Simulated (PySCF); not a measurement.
# Ra: excitation energy in ANO-RCC-VTZP

Aim: the excitation energy of radium from differences of total energies, at each level of theory, and how far each lands from the tabulated value where there is one.

Program: PySCF 2.14.0. Level of theory: unrestricted determinants in a Gaussian basis, no spin-orbit coupling in the energies. These are calculated values, not measurements, unless marked.

## (1) Starting point

```
Element                   : radium (Z = 88)
Basis                     : ANO-RCC-VTZP (9s8p5d3f2g, 97 functions)
Hamiltonian               : scalar relativity by spin-free X2C-1e
State 1                   : Ra: [Rn] 7s1 7p1, high-spin 3P determinant (an excited configuration)
Needed too, but not shown : Ra [Rn] 7s2 (1S)
Methods                   : PBEsol, CAM-B3LYP, MN15
```

Outer shells as boxes (Hund's rule):

Ra [Rn] 7s1 7p1
```
[Rn] core
7s [↑ ]
7p [↑ ][  ][  ]
```

The runs were made by one driver on top of PySCF. The scripts below sum up each run's settings (the driver also hands on starting orbitals that pick excited configurations, and frozen orbitals as a list rather than a count), and the logs come from the driver's own runs. The driver starts from symmetry-adapted Hartree-Fock orbitals, holds the occupation by maximum overlap and uses a logarithmic radial grid for functionals, so a plain start would take other cycles.

It was started by

```console
> OMP_NUM_THREADS=1 python atomrun2.py TASK.json OUT
```

The integrals over 97 functions and the set-up took 28 s of CPU time.

## (2) Ra [Rn] 7s1 7p1: the ladder of methods

**PBEsol**

Input file input.py:

```python
from pyscf import gto, scf, dft, mp, cc
import basis_set_exchange as bse
mol = gto.M(atom="Ra 0 0 0", charge=0, spin=2, symmetry="D2h",
            basis=gto.basis.parse(bse.get_basis("ANO-RCC-VTZP", elements=["Ra"], fmt="nwchem", header=False)),
            nucmod="G")
mf = dft.UKS(mol, xc="PBEsol").sfx2c1e()
mf.irrep_nelec = {'Ag': (13, 12), 'B1g': (3, 3), 'B2g': (3, 3), 'B3g': (3, 3), 'Au': (1, 1), 'B1u': (7, 7), 'B2u': (8, 7), 'B3u': (7, 7)}
mf.kernel()
```

The log of the run:

```text
damping factor = 0
level_shift factor = 0
DIIS = <class 'pyscf.scf.diis.CDIIS'>
diis_start_cycle = 1
diis_space = 10
diis_damp = 0
SCF conv_tol = 1e-09
SCF conv_tol_grad = None
number electrons alpha = 45  beta = 43
XC functionals = PBEsol
    J. P. Perdew, A. Ruzsinszky, G. I. Csonka, O. A. Vydrov, G. E. Scuseria, L. A. Constantin, X. Zhou, and K. Burke.,  Phys. Rev. Lett. 100, 136406 (2008)
    J. P. Perdew, A. Ruzsinszky, G. I. Csonka, O. A. Vydrov, G. E. Scuseria, L. A. Constantin, X. Zhou, and K. Burke.,  Phys. Rev. Lett. 100, 136406 (2008)
cycle= 1 E= -24973.5408781857  delta_E= -0.00918  |g|= 0.0343  |ddm|= 0.192
cycle= 2 E= -24973.5411889566  delta_E= -0.000311  |g|= 0.0282  |ddm|= 0.0601
cycle= 3 E= -24973.5414703917  delta_E= -0.000281  |g|= 0.00112  |ddm|= 0.0199
cycle= 4 E= -24973.5414713511  delta_E= -9.59e-07  |g|= 7.8e-05  |ddm|= 0.00189
cycle= 5 E= -24973.5414713606  delta_E= -9.51e-09  |g|= 2.12e-05  |ddm|= 0.000379
cycle= 6 E= -24973.541471361  delta_E= -4.04e-10  |g|= 2.78e-06  |ddm|= 5.11e-05
converged SCF energy = -24973.541471361  <S^2> = 2.0002628  2S+1 = 3.0001752
```

CPU time 2.7 s on a shared host, the integrals not counted.

The occupied shells:

```
shell  electrons  mean orbital energy (eV)  spread (eV)  rms radius (bohr)
 1s α          1                 -103642.2            0             0.0163
 1s β          1                 -103642.2            0             0.0163
 2s α          1                  -19045.0            0             0.0661
 2s β          1                  -19045.0            0             0.0661
 2p α          3                  -16166.8        0.005             0.0617
 2p β          3                  -16166.8        0.008             0.0617
 3s α          1                   -4725.7            0              0.169
 3s β          1                   -4725.7            0              0.169
 3p α          3                   -3912.3        0.014              0.173
 3p β          3                   -3912.3        0.016              0.173
 3d α          5                   -3107.4        0.012              0.158
 3d β          5                   -3107.4        0.014              0.158
 4s α          1                   -1159.3            0              0.366
 4s β          1                   -1159.3            0              0.366
 4p α          3                   -891.22        0.029              0.392
 4p β          3                   -891.21        0.033              0.392
 4d α          5                   -590.74        0.028              0.412
 4d β          5                   -590.73        0.032              0.412
 4f α          7                   -272.45        0.030              0.420
 4f β          7                   -272.44        0.034              0.420
 5s α          1                   -242.08            0              0.777
 5s β          1                   -242.07            0              0.777
 5p α          3                   -161.42        0.053              0.873
 5p β          3                   -161.40        0.063              0.873
 5d α          5                   -70.066        0.057               1.06
 5d β          5                   -70.034        0.072               1.06
 6s α          1                   -35.990            0               1.77
 6s β          1                   -35.914            0               1.77
 6p α          3                   -17.934        0.157               2.21
 6p β          3                   -17.789        0.192               2.21
 7s α          1                    -4.239            0               4.87
 7p α          1                    -1.862            0               6.74
```

⟨S²⟩ = 2.000, ⟨L²⟩ = 2.00.

Spin-orbit coupling, absent here, splits the open shell strongly.

**CAM-B3LYP**

Changes to input.py:

```diff
@@ -5,3 +5,3 @@
             nucmod="G")
-mf = dft.UKS(mol, xc="PBEsol").sfx2c1e()
+mf = dft.UKS(mol, xc="CAMB3LYP").sfx2c1e()
 mf.irrep_nelec = {'Ag': (13, 12), 'B1g': (3, 3), 'B2g': (3, 3), 'B3g': (3, 3), 'Au': (1, 1), 'B1u': (7, 7), 'B2u': (8, 7), 'B3u': (7, 7)}
```

The log of the run:

```text
damping factor = 0
level_shift factor = 0
DIIS = <class 'pyscf.scf.diis.CDIIS'>
diis_start_cycle = 1
diis_space = 10
diis_damp = 0
SCF conv_tol = 1e-09
SCF conv_tol_grad = None
number electrons alpha = 45  beta = 43
XC functionals = CAMB3LYP
    T. Yanai, D. P. Tew, and N. C. Handy.,  Chem. Phys. Lett. 393, 51 (2004)
cycle= 1 E= -24981.6594252075  delta_E= -0.0065  |g|= 0.0198  |ddm|= 0.122
cycle= 2 E= -24981.6597806012  delta_E= -0.000355  |g|= 0.00982  |ddm|= 0.039
cycle= 3 E= -24981.6598444358  delta_E= -6.38e-05  |g|= 0.00211  |ddm|= 0.0135
cycle= 4 E= -24981.6598726418  delta_E= -2.82e-05  |g|= 0.000879  |ddm|= 0.0153
cycle= 5 E= -24981.6598801981  delta_E= -7.56e-06  |g|= 0.000278  |ddm|= 0.0104
cycle= 6 E= -24981.6598809124  delta_E= -7.14e-07  |g|= 2.53e-05  |ddm|= 0.00399
cycle= 7 E= -24981.659880916  delta_E= -3.61e-09  |g|= 3.18e-06  |ddm|= 0.000233
cycle= 8 E= -24981.659880916  delta_E= -4.73e-11  |g|= 5.94e-07  |ddm|= 2.43e-05
converged SCF energy = -24981.659880916  <S^2> = 2.0001361  2S+1 = 3.0000907
```

It used 32 s of CPU time after the integrals (shared host).

**MN15**

Changes to input.py:

```diff
@@ -5,3 +5,3 @@
             nucmod="G")
-mf = dft.UKS(mol, xc="CAMB3LYP").sfx2c1e()
+mf = dft.UKS(mol, xc="MN15").sfx2c1e()
 mf.irrep_nelec = {'Ag': (13, 12), 'B1g': (3, 3), 'B2g': (3, 3), 'B3g': (3, 3), 'Au': (1, 1), 'B1u': (7, 7), 'B2u': (8, 7), 'B3u': (7, 7)}
```

The log of the run:

```text
damping factor = 0
level_shift factor = 0
DIIS = <class 'pyscf.scf.diis.CDIIS'>
diis_start_cycle = 1
diis_space = 10
diis_damp = 0
SCF conv_tol = 1e-09
SCF conv_tol_grad = None
number electrons alpha = 45  beta = 43
XC functionals = MN15
    H. S. Yu, X. He, S. L. Li, and D. G. Truhlar.,  Chem. Sci. 7, 5032-5051 (2016)
    H. S. Yu, X. He, S. L. Li, and D. G. Truhlar.,  Chem. Sci. 7, 5032-5051 (2016)
cycle= 1 E= -24996.7988826023  delta_E= -0.029  |g|= 0.0368  |ddm|= 0.272
cycle= 2 E= -24996.7997607835  delta_E= -0.000878  |g|= 0.0239  |ddm|= 0.0888
cycle= 3 E= -24996.7999761635  delta_E= -0.000215  |g|= 0.00179  |ddm|= 0.0209
cycle= 4 E= -24996.7999802669  delta_E= -4.1e-06  |g|= 0.00038  |ddm|= 0.0045
cycle= 5 E= -24996.7999806134  delta_E= -3.47e-07  |g|= 5.62e-05  |ddm|= 0.00162
cycle= 6 E= -24996.7999806318  delta_E= -1.84e-08  |g|= 2.61e-05  |ddm|= 0.000403
cycle= 7 E= -24996.7999806363  delta_E= -4.51e-09  |g|= 9.38e-06  |ddm|= 0.000226
cycle= 8 E= -24996.7999806371  delta_E= -8.29e-10  |g|= 6.79e-07  |ddm|= 0.000135
converged SCF energy = -24996.7999806371  <S^2> = 2.000261  2S+1 = 3.000174
```

It used 7.3 s of CPU time after the integrals (shared host).

Radial density 4πr²ρ of Ra at MN15, without picture-change correction:

```csv
r (bohr),density,spin density
0.000292,6.50,0.000
0.000491,12.8,0.000
0.000825,24.1,0.001
0.00139,43.1,0.001
0.00233,71.5,0.002
0.00393,106,0.002
0.00660,131,0.002
0.0111,126,0.001
0.0187,110,0.001
0.0314,147,0.004
0.0529,163,0.002
0.0889,137,0.004
0.150,149,0.004
0.252,100,0.016
0.423,80.7,0.003
0.712,33.7,0.019
1.20,13.8,0.077
2.01,5.37,0.015
3.39,0.935,0.339
5.70,0.357,0.351
9.58,0.0575,0.058
16.1,0.000742,0.001
```

## (3) Differences of total energies

Excitation energy: Ra [Rn] 7s2 (1S) → Ra [Rn] 7s1 7p1 (3P).

```csv
method,value (eV),error (eV)
UHF,1.103,-0.805
PBEsol,1.844,-0.064
CAM-B3LYP,1.937,+0.028
MN15,2.632,+0.724
```

Reference: 1.908 eV (measured; NIST levels, between the centres of gravity of the two terms).

The differences also use runs on Ra [Rn] 7s2 (1S), which are not shown here. The runs at UHF are not shown; their differences are listed all the same.

## (4) What came out

```
                            quantity                                      value
excitation energy, Ra → [Rn] 7s1 7p1  UHF 1.103, MN15 2.632 eV; reference 1.908
```

Each level's miss (mean over 1 difference):

```csv
method,mean absolute miss against the measured value (with the measured fine structure taken into account where it is known) (eV)
UHF,0.805
PBEsol,0.064
CAM-B3LYP,0.028
MN15,0.724
```

CAM-B3LYP lands nearest to the measured value (off by 0.03 eV); UHF misses by most (0.81 eV). All values hold for this basis alone; no basis-set limit was taken.
